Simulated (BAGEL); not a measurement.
# A workflow on Si2H4F2 (SMILES F[SiH](F)[SiH3])

Wanted: the energy (HF/def2-SV(P)), then the energy (NEVPT2(2,2)/def2-SV(P)) of Si2H4F2. 

The results are computed with BAGEL 1.2.2.

2 further runs of the same task are left out: 2 set aside as unsound or not needed.

## 1. The molecule

Si2H4F2 has 8 atoms, charge 0, and is taken as a singlet. SMILES: `F[SiH](F)[SiH3]`. The Si2–H5 distance was set to 4.149 Å, away from the relaxed value. At this shape a bond of the SMILES string is far longer than usual.

Bond lengths: F1–Si2 1.593 Å, Si2–F3 1.593 Å, Si2–Si4 2.342 Å, Si4–H6 1.486 Å, Si4–H7 1.486 Å, Si4–H8 1.485 Å. Angles: F1–Si2–F3 107.0°, F1–Si2–Si4 109.5°, F3–Si2–Si4 109.5°, Si2–Si4–H6 109.0°, Si2–Si4–H7 109.1°, Si2–Si4–H8 110.0°, H6–Si4–H7 109.2°, H6–Si4–H8 109.8°, H7–Si4–H8 109.8°.

## 2. The energy at HF/def2-SV(P) (density fitting with svp-jkfit) (run 1)

Contents of job.json:

```json
{ "bagel": [

{
  "title": "molecule",
  "basis": "def2-sv_p_.json",
  "df_basis": "svp-jkfit",
  "geometry": [
    { "atom": "F", "xyz": [    -1.63014012,    -5.61458797,     2.86758947 ] },
    { "atom": "Si", "xyz": [    -1.46025374,    -4.24283577,     0.19268214 ] },
    { "atom": "F", "xyz": [    -0.40786526,    -6.26862218,    -1.77074330 ] },
    { "atom": "Si", "xyz": [    -5.49859847,    -2.93268865,    -1.05623785 ] },
    { "atom": "H", "xyz": [     3.93252007,     1.41502692,     0.81598374 ] },
    { "atom": "H", "xyz": [    -6.48125605,    -1.08170191,     0.81421307 ] },
    { "atom": "H", "xyz": [    -5.32474366,    -1.69964235,    -3.57410894 ] },
    { "atom": "H", "xyz": [    -7.22297355,    -5.14291232,    -1.19947909 ] }
  ]
},

{
  "title": "hf"
},

{
  "title": "print",
  "file": "orbitals.molden",
  "orbitals": true
}

]}
```

The basis set def2-SV(P) is read from a file made from the Basis Set Exchange's data (not shown).

On the command line:

```console
$ BAGEL_NUM_THREADS=1 BAGEL job.json > job.out
```

Standard output:

```text
* using 1 threads per process

  ===============================================================
  ===============================================================

  *** Geometry ***

  { "atom" : "F", "xyz" : [     -1.630140,     -5.614588,      2.867589 ] },
  { "atom" : "Si", "xyz" : [     -1.460254,     -4.242836,      0.192682 ] },
  { "atom" : "F", "xyz" : [     -0.407865,     -6.268622,     -1.770743 ] },
  { "atom" : "Si", "xyz" : [     -5.498598,     -2.932689,     -1.056238 ] },
  { "atom" : "H", "xyz" : [      3.932520,      1.415027,      0.815984 ] },
  { "atom" : "H", "xyz" : [     -6.481256,     -1.081702,      0.814213 ] },
  { "atom" : "H", "xyz" : [     -5.324744,     -1.699642,     -3.574109 ] },
  { "atom" : "H", "xyz" : [     -7.222974,     -5.142912,     -1.199479 ] },

  Number of auxiliary basis functions:      482

  Since a DF basis is specified, we compute 2- and 3-index integrals:
    o Being stored without compression. Storage requirement is 0.020 GB

  Number of basis functions:       72
  Number of electrons      :       50

    * METHOD: MOLECULE                             0.20

  *** RHF ***

  === Nuclear Repulsion ===
   221.1378666634

      * DIIS with orbital gradients will be used.

  === RHF iteration (def2-sv_p_.json) ===
      0       -778.22622513          0.02428732           0.06
      1       -778.18825031          0.02131067           0.05
      2       -778.51039134          0.00620783           0.05
      3       -778.56658792          0.00115506           0.05
      4       -778.56820552          0.00033599           0.05
      5       -778.56840444          0.00009176           0.05
      6       -778.56841633          0.00002567           0.05
      7       -778.56841726          0.00000518           0.05
      8       -778.56841729          0.00000153           0.05
      9       -778.56841729          0.00000054           0.05
     10       -778.56841729          0.00000018           0.05
     11       -778.56841729          0.00000004           0.05
     12       -778.56841729          0.00000002           0.05
     13       -778.56841729          0.00000001           0.05
    * SCF iteration converged.

    * Permanent dipole moment:
           (    1.966010,     0.648629,     0.426527) a.u.

    * METHOD: HF                                   0.89

    * METHOD: PRINT                                0.01

  ===============================================================
```

It took 1.2 s on 1 thread of Arm Neoverse V1, shared host; peak memory 0.14 GiB.

## 3. The energy at NEVPT2(2,2)/def2-SV(P) (density fitting with svp-jkfit) (run 2)

Contents of input.json:

```json
{ "bagel": [

{
  "title": "molecule",
  "basis": "def2-sv_p_.json",
  "df_basis": "svp-jkfit",
  "angstrom": false,
  "geometry": [
    { "atom": "F", "xyz": [ -1.63014012, -5.61458797,  2.86758947 ] },
    { "atom": "Si", "xyz": [ -1.46025374, -4.24283577,  0.19268214 ] },
    { "atom": "F", "xyz": [ -0.40786526, -6.26862218, -1.77074330 ] },
    { "atom": "Si", "xyz": [ -5.49859847, -2.93268865, -1.05623785 ] },
    { "atom": "H", "xyz": [  3.93252007,  1.41502692,  0.81598374 ] },
    { "atom": "H", "xyz": [ -6.48125605, -1.08170191,  0.81421307 ] },
    { "atom": "H", "xyz": [ -5.32474366, -1.69964235, -3.57410894 ] },
    { "atom": "H", "xyz": [ -7.22297355, -5.14291232, -1.19947909 ] }
  ]
},
{ "title": "hf" },
{ "title": "nevpt2", "nstate": 1, "nact": 2, "nclosed": 24, "active": [25, 26], "maxiter": 200, "natocc": true, "ncore": 12 },
{ "title": "print", "file": "orbitals.molden", "orbitals": true }

]}
```

The basis set def2-SV(P) is read from a file made from the Basis Set Exchange's data (not shown).

On the command line:

```console
$ BAGEL_NUM_THREADS=1 BAGEL input.json > input.out
```

Standard output:

```text
* using 1 threads per process

  ===============================================================
  ===============================================================

  *** Geometry ***

  { "atom" : "F", "xyz" : [     -1.630140,     -5.614588,      2.867589 ] },
  { "atom" : "Si", "xyz" : [     -1.460254,     -4.242836,      0.192682 ] },
  { "atom" : "F", "xyz" : [     -0.407865,     -6.268622,     -1.770743 ] },
  { "atom" : "Si", "xyz" : [     -5.498598,     -2.932689,     -1.056238 ] },
  { "atom" : "H", "xyz" : [      3.932520,      1.415027,      0.815984 ] },
  { "atom" : "H", "xyz" : [     -6.481256,     -1.081702,      0.814213 ] },
  { "atom" : "H", "xyz" : [     -5.324744,     -1.699642,     -3.574109 ] },
  { "atom" : "H", "xyz" : [     -7.222974,     -5.142912,     -1.199479 ] },

  Number of auxiliary basis functions:      482

  Since a DF basis is specified, we compute 2- and 3-index integrals:
    o Being stored without compression. Storage requirement is 0.020 GB

  Number of basis functions:       72
  Number of electrons      :       50

    * METHOD: MOLECULE                             0.20

  *** RHF ***

  === Nuclear Repulsion ===
   221.1378666634

      * DIIS with orbital gradients will be used.

  === RHF iteration (def2-sv_p_.json) ===
      0       -778.22622513          0.02428732           0.06
      1       -778.18825031          0.02131067           0.05
      2       -778.51039134          0.00620783           0.05
      3       -778.56658792          0.00115506           0.05
      4       -778.56820552          0.00033599           0.05
      5       -778.56840444          0.00009176           0.05
      6       -778.56841633          0.00002567           0.05
      7       -778.56841726          0.00000518           0.05
      8       -778.56841729          0.00000153           0.05
      9       -778.56841729          0.00000054           0.05
     10       -778.56841729          0.00000018           0.05
     11       -778.56841729          0.00000004           0.05
     12       -778.56841729          0.00000002           0.05
     13       -778.56841729          0.00000001           0.05
    * SCF iteration converged.

    * Permanent dipole moment:
           (    1.966010,     0.648629,     0.426527) a.u.

    * METHOD: HF                                   0.89

    * freezing 12 orbitals
  ---------------------------
      CASSCF calculation
  ---------------------------

    ==== Active orbitals : =====
         Orbital 25
         Orbital 26
    ============================

    * nstate   :      1
    * nclosed  :     24
    * nact     :      2
    * nvirt    :     46
  === CASSCF iteration (def2-sv_p_.json) ===

    * Using the second-order algorithm

      0  0      -778.67838717     7.09e-03      0.02

      1  0      -778.70351739     4.42e-04      0.29

      2  0      -778.70362936     8.29e-05      0.28

      3  0      -778.70363212     1.88e-05      0.27

      4  0      -778.70363227     4.28e-06      0.26

      5  0      -778.70363227     9.73e-07      0.27

      6  0      -778.70363227     2.21e-07      0.26

      7  0      -778.70363227     5.03e-08      0.26

      8  0      -778.70363227     1.14e-08      0.22

      9  0      -778.70363227     2.60e-09      0.21

    * Second-order optimization converged. *

     guess   0:   closed 1.                   open ..

  === FCI iteration ===

      0  0      -778.54285815     9.45e-02      0.00
      1  0      -778.70007680     1.78e-02      0.00
      2  0 *    -778.70363227     7.55e-16      0.00

     * ci vector, state   0, <S^2> = 0.0000
       2.     0.7578434712
       .2    -0.6524364131

  === DF-NEVPT2 calculation ===

    * 3-index integral transformation done
    * assembly done

      NEVPT2 correlation energy:   -0.5218926851      0.11

          (+0)     -0.4868548009
          (+0)'    -0.0032431132
          (+1)     -0.0132289043
          (+1)'    -0.0000000000
          (+2)     -0.0000174486
          (-1)     -0.0185365424
          (-1)'     0.0000000000
          (-2)     -0.0000118757

      NEVPT2 total energy:       -779.2255249591

    * METHOD: NEVPT2                               2.67

    * METHOD: PRINT                                0.01

  ===============================================================
```

Run time: 4.2 s. Hardware: 1 thread of Arm Neoverse V1, shared host; peak memory 0.14 GiB.

## 4. Outcome

| quantity | value |
| --- | --- |
| run 1, HF/def2-SV(P): total energy | -778.56842 Eh |
| run 1, HF/def2-SV(P): dipole moment | 5.37 D |
| run 1, HF/def2-SV(P): HOMO energy | -7.00 eV |
| run 1, HF/def2-SV(P): LUMO energy | -2.34 eV |
| run 1, HF/def2-SV(P): HOMO–LUMO gap | 4.66 eV |
| run 2, NEVPT2(2,2)/def2-SV(P): total energy | -779.22552 Eh |

One bond (run 1, HF/def2-SV(P)) is far stretched, which a spin-restricted single reference describes badly; a broken-symmetry solution may lie lower.
